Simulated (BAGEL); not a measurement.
# CH6ClSi2 (SMILES C[Si]([SiH3])Cl): ROHF/def2-SVP (density fitting with cc-pvqz-jkfit)

What is the vertical doublet–quartet gap of CH6ClSi2 at ROHF/def2-SVP (density fitting with cc-pvqz-jkfit)? 

The results are computed with BAGEL 1.2.2.

### Step 1. Starting point

CH6ClSi2: 10 atoms, total charge 0, spin state doublet. As SMILES, `C[Si]([SiH3])Cl`. The coordinates come from a PBE0-D4/def2-TZVP relaxation.

Bond lengths: C1–Si2 1.872 Å, Si2–Si3 2.338 Å, Si2–Cl4 2.073 Å, C1–H5 1.093 Å, C1–H6 1.094 Å, C1–H7 1.092 Å, Si3–H8 1.485 Å, Si3–H9 1.490 Å, Si3–H10 1.489 Å. Some angles: C1–Si2–Si3 115.2°, C1–Si2–Cl4 108.2°, Si3–Si2–Cl4 108.6°, Si2–C1–H5 110.0°, Si2–C1–H6 110.4°, Si2–C1–H7 110.6°, Si2–Si3–H8 109.0°, Si2–Si3–H9 112.4°, Si2–Si3–H10 108.4°, H5–C1–H6 108.7°.

### Step 2. A single-point energy at ROHF/def2-SVP (density fitting with cc-pvqz-jkfit)

The input, calc.json:

```json
{ "bagel" : [

{
  "title" : "molecule",
  "basis" : "svp",
  "df_basis" : "cc-pvqz-jkfit",
  "angstrom" : "true",
  "geometry" : [
    { "atom" : "C", "xyz" : [      -0.817600,       1.375900,      -0.759000 ] },
    { "atom" : "Si", "xyz" : [      -0.393400,      -0.447400,      -0.745400 ] },
    { "atom" : "Si", "xyz" : [       1.253500,      -1.073900,       0.791400 ] },
    { "atom" : "Cl", "xyz" : [      -2.123100,      -1.512600,      -0.330000 ] },
    { "atom" : "H", "xyz" : [       0.078700,       1.966200,      -0.965000 ] },
    { "atom" : "H", "xyz" : [      -1.223500,       1.680800,       0.209700 ] },
    { "atom" : "H", "xyz" : [      -1.561600,       1.592100,      -1.528300 ] },
    { "atom" : "H", "xyz" : [       1.490500,      -2.535600,       0.676400 ] },
    { "atom" : "H", "xyz" : [       0.871400,      -0.750900,       2.195100 ] },
    { "atom" : "H", "xyz" : [       2.508200,      -0.345800,       0.457800 ] }
  ]
},

{
  "title" : "rohf",
  "charge" : 0,
  "nopen" : 1
},

{
  "title" : "print",
  "file" : "orbitals.molden",
  "orbitals" : "true"
}

]}
```

The run is started by

```bash
BAGEL_NUM_THREADS=1 BAGEL calc.json > calc.out
```

Standard output:

```text
* using 1 threads per process

  ===============================================================
  ===============================================================

  *** Geometry ***

  { "atom" : "C", "xyz" : [     -1.545040,      2.600074,     -1.434302 ] },
  { "atom" : "Si", "xyz" : [     -0.743418,     -0.845463,     -1.408602 ] },
  { "atom" : "Si", "xyz" : [      2.368772,     -2.029377,      1.495529 ] },
  { "atom" : "Cl", "xyz" : [     -4.012078,     -2.858400,     -0.623610 ] },
  { "atom" : "H", "xyz" : [      0.148721,      3.715580,     -1.823586 ] },
  { "atom" : "H", "xyz" : [     -2.312080,      3.176252,      0.396276 ] },
  { "atom" : "H", "xyz" : [     -2.950996,      3.008633,     -2.888068 ] },
  { "atom" : "H", "xyz" : [      2.816637,     -4.791590,      1.278211 ] },
  { "atom" : "H", "xyz" : [      1.646707,     -1.418995,      4.148138 ] },
  { "atom" : "H", "xyz" : [      4.739811,     -0.653467,      0.865117 ] },

  Number of auxiliary basis functions:      856

  Since a DF basis is specified, we compute 2- and 3-index integrals:
    o Being stored without compression. Storage requirement is 0.066 GB

  Number of basis functions:       98
  Number of electrons      :       57

    * METHOD: MOLECULE                             0.69

  *** Open-shell HF ***

  === Nuclear Repulsion ===
   257.3895750347

      * DIIS with orbital gradients will be used.

  === ROHF iteration (svp) ===
      0      -1078.25529319          0.02255079           0.33
      1      -1078.36394011          0.00999942           0.32
      2      -1078.38264487          0.00435020           0.32
      3      -1078.38679745          0.00098748           0.35
      4      -1078.38748927          0.00025271           0.33
      5      -1078.38765488          0.00012374           0.33
      6      -1078.38768535          0.00002899           0.35
      7      -1078.38770769          0.00000989           0.33
      8      -1078.38771193          0.00000281           0.32
      9      -1078.38771310          0.00000092           0.32
     10      -1078.38771342          0.00000037           0.32
     11      -1078.38771347          0.00000016           0.32
     12      -1078.38771348          0.00000007           0.33
     13      -1078.38771349          0.00000003           0.33
     14      -1078.38771349          0.00000001           0.32
     15      -1078.38771350          0.00000001           0.32
    * SCF iteration converged.

    * S^2 (ROHF) is 0.7500

    * Permanent dipole moment:
           (   -0.438196,    -0.611660,     0.128851) a.u.

    * METHOD: ROHF                                 5.59

    * METHOD: PRINT                                0.01

  ===============================================================
```

Wall time 6.9 s (1 thread of Intel Xeon 6975P-C (Granite Rapids), shared host); peak memory 0.23 GiB.

### Step 3. The quartet, same level

The input, input.json:

```json
{ "bagel" : [

{
  "title" : "molecule",
  "basis" : "svp",
  "df_basis" : "cc-pvqz-jkfit",
  "angstrom" : true,
  "geometry" : [
    { "atom" : "C", "xyz" : [   -0.817600,    1.375900,   -0.759000 ] },
    { "atom" : "Si", "xyz" : [   -0.393400,   -0.447400,   -0.745400 ] },
    { "atom" : "Si", "xyz" : [    1.253500,   -1.073900,    0.791400 ] },
    { "atom" : "Cl", "xyz" : [   -2.123100,   -1.512600,   -0.330000 ] },
    { "atom" : "H", "xyz" : [    0.078700,    1.966200,   -0.965000 ] },
    { "atom" : "H", "xyz" : [   -1.223500,    1.680800,    0.209700 ] },
    { "atom" : "H", "xyz" : [   -1.561600,    1.592100,   -1.528300 ] },
    { "atom" : "H", "xyz" : [    1.490500,   -2.535600,    0.676400 ] },
    { "atom" : "H", "xyz" : [    0.871400,   -0.750900,    2.195100 ] },
    { "atom" : "H", "xyz" : [    2.508200,   -0.345800,    0.457800 ] }
  ]
},
{
  "title" : "rohf",
  "nopen" : 3
},
{
  "title" : "print",
  "file" : "orbitals.molden",
  "orbitals" : true
}

]}
```

The run is started by

```bash
BAGEL_NUM_THREADS=1 BAGEL input.json > input.out
```

Standard output:

```text
* using 1 threads per process

  ===============================================================
  ===============================================================

  *** Geometry ***

  { "atom" : "C", "xyz" : [     -1.545040,      2.600074,     -1.434302 ] },
  { "atom" : "Si", "xyz" : [     -0.743418,     -0.845463,     -1.408602 ] },
  { "atom" : "Si", "xyz" : [      2.368772,     -2.029377,      1.495529 ] },
  { "atom" : "Cl", "xyz" : [     -4.012078,     -2.858400,     -0.623610 ] },
  { "atom" : "H", "xyz" : [      0.148721,      3.715580,     -1.823586 ] },
  { "atom" : "H", "xyz" : [     -2.312080,      3.176252,      0.396276 ] },
  { "atom" : "H", "xyz" : [     -2.950996,      3.008633,     -2.888068 ] },
  { "atom" : "H", "xyz" : [      2.816637,     -4.791590,      1.278211 ] },
  { "atom" : "H", "xyz" : [      1.646707,     -1.418995,      4.148138 ] },
  { "atom" : "H", "xyz" : [      4.739811,     -0.653467,      0.865117 ] },

  Number of auxiliary basis functions:      856

  Since a DF basis is specified, we compute 2- and 3-index integrals:
    o Being stored without compression. Storage requirement is 0.066 GB

  Number of basis functions:       98
  Number of electrons      :       57

    * METHOD: MOLECULE                             0.62

  *** Open-shell HF ***

  === Nuclear Repulsion ===
   257.3895750347

      * DIIS with orbital gradients will be used.

  === ROHF iteration (svp) ===
      0      -1077.92189532          0.02291482           0.38
      1      -1078.06171027          0.01568549           0.32
      2      -1078.10962041          0.00799190           0.32
      3      -1078.12835130          0.00196205           0.36
      4      -1078.13576956          0.00113633           0.36
      5      -1078.13939160          0.00086381           0.32
      6      -1078.14297014          0.00067070           0.32
      7      -1078.14609495          0.00050985           0.33
      8      -1078.14876979          0.00032213           0.32
      9      -1078.14997575          0.00022181           0.32
     10      -1078.15052683          0.00011734           0.32
     11      -1078.15069855          0.00009725           0.32
     12      -1078.15070932          0.00003725           0.32
     13      -1078.15071342          0.00001801           0.32
     14      -1078.15071012          0.00000871           0.32
     15      -1078.15070987          0.00000344           0.32
     16      -1078.15071027          0.00000171           0.32
     17      -1078.15071029          0.00000095           0.37
     18      -1078.15071026          0.00000065           0.32
     19      -1078.15071025          0.00000043           0.32
     20      -1078.15071024          0.00000025           0.32
     21      -1078.15071021          0.00000016           0.32
     22      -1078.15071020          0.00000010           0.32
     23      -1078.15071021          0.00000006           0.32
     24      -1078.15071021          0.00000004           0.32
     25      -1078.15071021          0.00000003           0.32
     26      -1078.15071022          0.00000003           0.32
     27      -1078.15071022          0.00000002           0.32
     28      -1078.15071022          0.00000001           0.32
     29      -1078.15071021          0.00000001           0.32
    * SCF iteration converged.

    * S^2 (ROHF) is 3.7500

    * Permanent dipole moment:
           (   -0.533263,    -0.662717,    -0.171810) a.u.

    * METHOD: ROHF                                10.06

    * METHOD: PRINT                                0.01

  ===============================================================
```

Wall time 11 s (1 thread of Intel Xeon 6975P-C (Granite Rapids), shared host); peak memory 0.23 GiB.

### Step 4. Results

Level: ROHF/def2-SVP (density fitting with cc-pvqz-jkfit).

| quantity | value |
| --- | --- |
| doublet: total energy | -1078.38771 Eh |
| doublet: dipole moment | 1.94 D |
| doublet: ⟨S²⟩ | 0.750 |
| quartet: total energy | -1078.15071 Eh |
| quartet: dipole moment | 2.21 D |
| quartet: ⟨S²⟩ | 3.750 |
| vertical energy of the quartet above the doublet | 6.449 eV |

At this shape the quartet lies 6.45 eV (149 kcal/mol) above the doublet.
